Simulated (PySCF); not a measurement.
# C3H8SeSi: runs on many settings, part 2 of 2

PySCF 2.14.0. Atoms count from 0.

## 6. Indirect couplings: mPW1PW91/6-31G* in tetrahydrofuran

What the job is given:

```
{"job": {"kind": "j", "xc": "mPW1PW91", "basis": "6-31G*", "solvent": "tetrahydrofuran", "scf": {"guess": "huckel"}}, "charge": 0, "multiplicity": 1}
Si     2.462190    -0.170666    -0.437066
Se     0.522380    -1.148108    -1.111417
C     -0.692706     0.213821    -0.426920
C     -2.077777    -0.175899    -0.023242
C     -1.075931     0.209511     1.018794
H      3.494740    -1.130909    -0.795327
H      2.394849     0.068758     1.002577
H      2.616304     1.099594    -1.143447
H     -0.546940     1.165327    -0.924606
H     -2.885740     0.503291    -0.251894
H     -2.350535    -1.218768    -0.093899
H     -1.181694     1.160336     1.520434
H     -0.683529    -0.575801     1.648286
```

With the program's defaults for keys left out, this is: mPW1PW91/6-31G* indirect spin-spin coupling, non-relativistic, IEF-PCM tetrahydrofuran.

The log of the run:

```text
final grid: 101600 points
cycle   1  E = -2806.4121427310  dE =  1.271e+00  |g| = 3.482e+00  |ddm| = 5.726e+00
cycle   2  E = -2794.9385196168  dE =  1.147e+01  |g| = 4.760e+00  |ddm| = 1.463e+01
cycle   3  E = -2809.3042709594  dE = -1.437e+01  |g| = 1.463e+00  |ddm| = 1.422e+01
cycle   4  E = -2809.8278936418  dE = -5.236e-01  |g| = 7.863e-01  |ddm| = 2.232e+00
cycle   5  E = -2809.9845421196  dE = -1.566e-01  |g| = 3.117e-01  |ddm| = 9.897e-01
cycle   6  E = -2810.0089850238  dE = -2.444e-02  |g| = 1.102e-01  |ddm| = 3.072e-01
cycle   7  E = -2810.0118823533  dE = -2.897e-03  |g| = 2.829e-02  |ddm| = 1.387e-01
cycle   8  E = -2810.0120782774  dE = -1.959e-04  |g| = 1.065e-02  |ddm| = 3.631e-02
cycle   9  E = -2810.0121003245  dE = -2.205e-05  |g| = 2.418e-03  |ddm| = 1.228e-02
cycle  10  E = -2810.0121017405  dE = -1.416e-06  |g| = 6.322e-04  |ddm| = 3.019e-03
cycle  11  E = -2810.0121018406  dE = -1.001e-07  |g| = 1.533e-04  |ddm| = 6.681e-04
cycle  12  E = -2810.0121018467  dE = -6.049e-09  |g| = 3.130e-05  |ddm| = 1.940e-04
cycle  13  E = -2810.0121018469  dE = -2.938e-10  |g| = 6.165e-06  |ddm| = 5.278e-05
converged SCF energy = -2810.0121018469

Indirect spin-spin couplings (Hz)
  i      j    bonds     total        FC       PSO       DSO        SD
  0 Si   2 C    2      2.149     1.951     0.140    -0.006     0.064
  0 Si   3 C    3     -3.221    -3.371     0.040     0.065     0.045
  0 Si   4 C    3     -1.298    -1.346     0.033     0.001     0.014
  0 Si   5 H    1   -195.025  -195.173     1.054    -0.356    -0.550
  0 Si   6 H    1   -196.120  -196.280     1.068    -0.366    -0.541
  0 Si   7 H    1   -194.995  -195.177     1.073    -0.358    -0.532
  0 Si   8 H    3     -0.806    -0.834     0.026    -0.050     0.051
  0 Si   9 H    4     -0.601    -0.761    -0.103     0.238     0.025
  0 Si  10 H    4      0.597     0.412    -0.092     0.287    -0.011
  0 Si  11 H    4     -0.263    -0.315    -0.032     0.054     0.030
  0 Si  12 H    4      0.257     0.228     0.023    -0.034     0.041
  2 C    3 C    1     24.797    25.406    -0.891     0.282         -
  2 C    4 C    1     23.120    23.749    -0.913     0.285         -
  2 C    5 H    3      7.075     7.512     0.054    -0.490         -
  2 C    6 H    3      1.867     1.782    -0.078     0.164         -
  2 C    7 H    3      0.765     0.710    -0.076     0.130         -
  2 C    8 H    1    186.573   185.154    -0.060     1.479         -
  2 C    9 H    2     -2.360    -2.551     0.288    -0.097         -
  2 C   10 H    2     -4.633    -4.766     0.162    -0.029         -
  2 C   11 H    2     -2.426    -2.626     0.285    -0.086         -
  2 C   12 H    2     -4.391    -4.543     0.171    -0.019         -
  3 C    4 C    1     23.909    24.289    -0.592     0.212         -
  3 C    5 H    4      1.114     1.384     0.113    -0.382         -
  3 C    6 H    4     -0.169    -0.101     0.103    -0.172         -
  3 C    7 H    4     -0.246    -0.112     0.103    -0.236         -
  3 C    8 H    2     -1.997    -2.088     0.250    -0.160         -
  3 C    9 H    1    171.987   170.514     0.542     0.931         -
  3 C   10 H    1    171.416   169.868     0.537     1.012         -
  3 C   11 H    2     -2.779    -2.801     0.312    -0.290         -
  3 C   12 H    2     -2.996    -3.059     0.277    -0.214         -
  4 C    5 H    4     -0.199     0.038     0.060    -0.297         -
  4 C    8 H    2     -0.967    -1.060     0.246    -0.153         -
  4 C    9 H    2     -2.762    -2.788     0.319    -0.292         -
  4 C   10 H    2     -2.979    -3.036     0.277    -0.219         -
  4 C   11 H    1    169.303   167.787     0.565     0.952         -
  4 C   12 H    1    172.757   171.218     0.502     1.037         -
  5 H    6 H    2      1.220     2.935     0.231    -1.946         -
  5 H    7 H    2      1.915     3.618     0.249    -1.952         -
  5 H    8 H    4     -1.687    -0.417     0.312    -1.582         -
  5 H    9 H    5     -0.166     0.668     0.485    -1.318         -
  5 H   10 H    5     -0.976    -0.045     0.341    -1.272         -
  5 H   11 H    5     -0.830    -0.025     0.341    -1.146         -
  5 H   12 H    5     -0.400     0.275     0.086    -0.761         -
  6 H    7 H    2      8.005     9.510     0.173    -1.678         -
  6 H    9 H    5     -0.294     0.048     0.517    -0.859         -
  6 H   10 H    5     -0.375     0.029     0.358    -0.762         -
  6 H   11 H    5      0.750     0.349    -0.125     0.526         -
  6 H   12 H    5      0.906     0.012    -0.563     1.457         -
  7 H    8 H    4      1.147     0.331    -0.558     1.374         -
  7 H    9 H    5     -0.360    -0.030     0.359    -0.690         -
  7 H   10 H    5     -0.746     0.024     0.475    -1.244         -
  7 H   12 H    5     -0.557    -0.004     0.199    -0.752         -
  8 H    9 H    3      8.151     7.974     0.059     0.117         -
  8 H   10 H    3      3.425     4.179     1.590    -2.343         -
  8 H   11 H    3      7.298     7.101     0.052     0.145         -
  8 H   12 H    3      3.356     4.089     1.586    -2.319         -
  9 H   10 H    2    -10.721    -9.802     1.676    -2.595         -
  9 H   11 H    3      9.174     9.309     0.186    -0.321         -
  9 H   12 H    3      4.974     5.867     1.644    -2.537         -
 10 H   11 H    3      4.764     5.668     1.647    -2.551         -
 10 H   12 H    3     10.020     9.841     0.019     0.159         -
 11 H   12 H    2    -10.461    -9.597     1.653    -2.517         -
```

It took 28 s on 1 thread of Arm Neoverse N1, shared host; peak memory 0.72 GiB.

This basis has no tight s functions, so the Fermi-contact terms are rough.

A choice of the couplings up to four bonds, sorted by the number of bonds, with means over like pairs; isotopes 13C, 1H, 29Si:

```tsv
pair	bonds	J (Hz)	Fermi contact (Hz)	dihedral (°)
Si0–H5	1	-195.4	-195.5	–
C2–H8	1	186.6	185.2	–
C3–H10	1	172.1	170.5	–
C3–H9	1	170.6	169.2	–
C2–C3	1	24.0	24.6	–
C3–C4	1	23.9	24.3	–
H9–H10	2	-10.6	-9.7	–
C2–H10	2	-4.5	-4.7	–
H5–H6	2	3.7	5.4	–
C3–H12	2	-3.0	-3.0	–
C3–H11	2	-2.8	-2.8	–
C2–H9	2	-2.4	-2.6	–
Si0–C2	2	2.1	2.0	–
C3–H8	2	-1.5	-1.6	–
H10–H12	3	10.0	9.8	0
H9–H11	3	9.2	9.3	0
H8–H9	3	7.7	7.5	1
H9–H12	3	4.9	5.8	144
H8–H10	3	3.4	4.1	144
C2–H5	3	3.2	3.3	–
Si0–C3	3	-2.3	-2.4	–
```

The spin-dipole term was solved for some atoms only; pairs without it lack that part.

The response was solved for the nuclei of C, H, Si alone, so couplings that need other nuclei can be missing.

Joined with the shifts from before (PBE0/pcSseg-1, unscaled), the couplings predict the line list below for 400 MHz.

1H NMR δ 4.67 (s, 3H), 1.81 (tt, J = 7.7, 3.4 Hz, 1H), 0.91 (m, 2H), 0.59 (m, 2H).

## 7. Run by run: NMR shifts

Shifts (ppm), means over like atoms, with basis size and wall time:

```tsv
run	C2	C3	H5	H8	H9	H10	Si0	functions	time
PBE0/pcSseg-1	15.8	10.4	4.67	1.81	0.91	0.59	-62.2	156	37 s
OPBE/6-311G**	20.1	11.2	4.89	2.06	0.92	0.67	-60.0	172	47 s
```

## 8. Side by side: electronic excitations

Excitations and ground-state properties, with basis size and wall time:

```tsv
run	lowest singlet (eV)	brightest (eV)	f	gap (eV)	α (Å³)	μ (D)	functions	time
PBE0/def2-SVPD	4.93	6.50	0.025	6.40	13.46	1.55	189	45 s
HF/def2-TZVP	5.71	8.85	0.572	12.09	12.21	1.70	226	22 s
```

## 9. Summary of results

The summary covers parts 1 to 2.

| quantity | value |
| --- | --- |
| 13C shifts against TMS (PBE0/pcSseg-1, means over atoms taken as alike) | 15.8, 10.4 ppm |
| 1H shifts against TMS (PBE0/pcSseg-1, means over atoms taken as alike) | 4.67, 1.81, 0.91, 0.59 ppm |
| 29Si shifts against TMS (PBE0/pcSseg-1) | -62.2 ppm |
| 77Se shifts against Me2Se (PBE0/pcSseg-1) | -153 ppm |
| surface potential, least and greatest | -0.91 V and 1.11 V |
| lowest singlet (PBE0/def2-SVPD) | 4.93 eV (251 nm), f = 0.004 |
| brightest single state of those computed | state 6, 6.50 eV, f = 0.025 |
| lowest triplet | 4.49 eV |
| largest coupling of the table (mPW1PW91/6-31G*) | 1J(Si,H) Si0–H5, -195.4 Hz |
| range of the shift of C2 | 15.8 to 20.1 ppm |
| range of the lowest singlet | 4.93 to 5.71 eV |

In words: Single values in the summary come from the first run of each kind that ended normally (PBE0/pcSseg-1; PBE0/def2-SVPD; mPW1PW91/6-31G*), which need not be the best level. At PBE0/pcSseg-1: The largest span, 1226 ppm, is at Se1, where the paramagnetic term is -1089 ppm. The first singlet state (HOMO→LUMO 0.92) lies at 4.93 eV and is weak; of the 6 states computed, the strongest absorption comes from state 6 at 6.50 eV (the last computed, so partners may be missing). The lowest triplet lies 0.44 eV below the lowest singlet (triplets in Tamm-Dancoff, singlets in full TDDFT). States above −ε(HOMO) lie where TDDFT describes them poorly and they hang on the basis; the brightest is among them. Of the pairs tabulated at mPW1PW91/6-31G*, Si0–H5 (mean over like pairs) couples most strongly (-195.4 Hz; Fermi contact -195.5 Hz). Couplings across rotatable bonds belong to this one conformer; where others are populated, the observed values are averages. Among the atoms with a shift in every run: Across the 2 runs the shift of C2 moves most, between 15.8 (PBE0/pcSseg-1) and 20.1 ppm (OPBE/6-311G**). Most of that comes from the computed reference, not from the atom's own shielding. The lowest singlet runs from 4.93 eV (PBE0/def2-SVPD) to 5.71 eV (HF/def2-TZVP), while the orbital gap spans 6.40 to 12.09 eV. The lowest state need not be the same one in every run. The runs solved for a few states only, so the brightest column depends on that window. Spin-orbit coupling is left out, which matters for shieldings and couplings at and beside the heavy atoms. Couplings from bases without tight functions are rough.
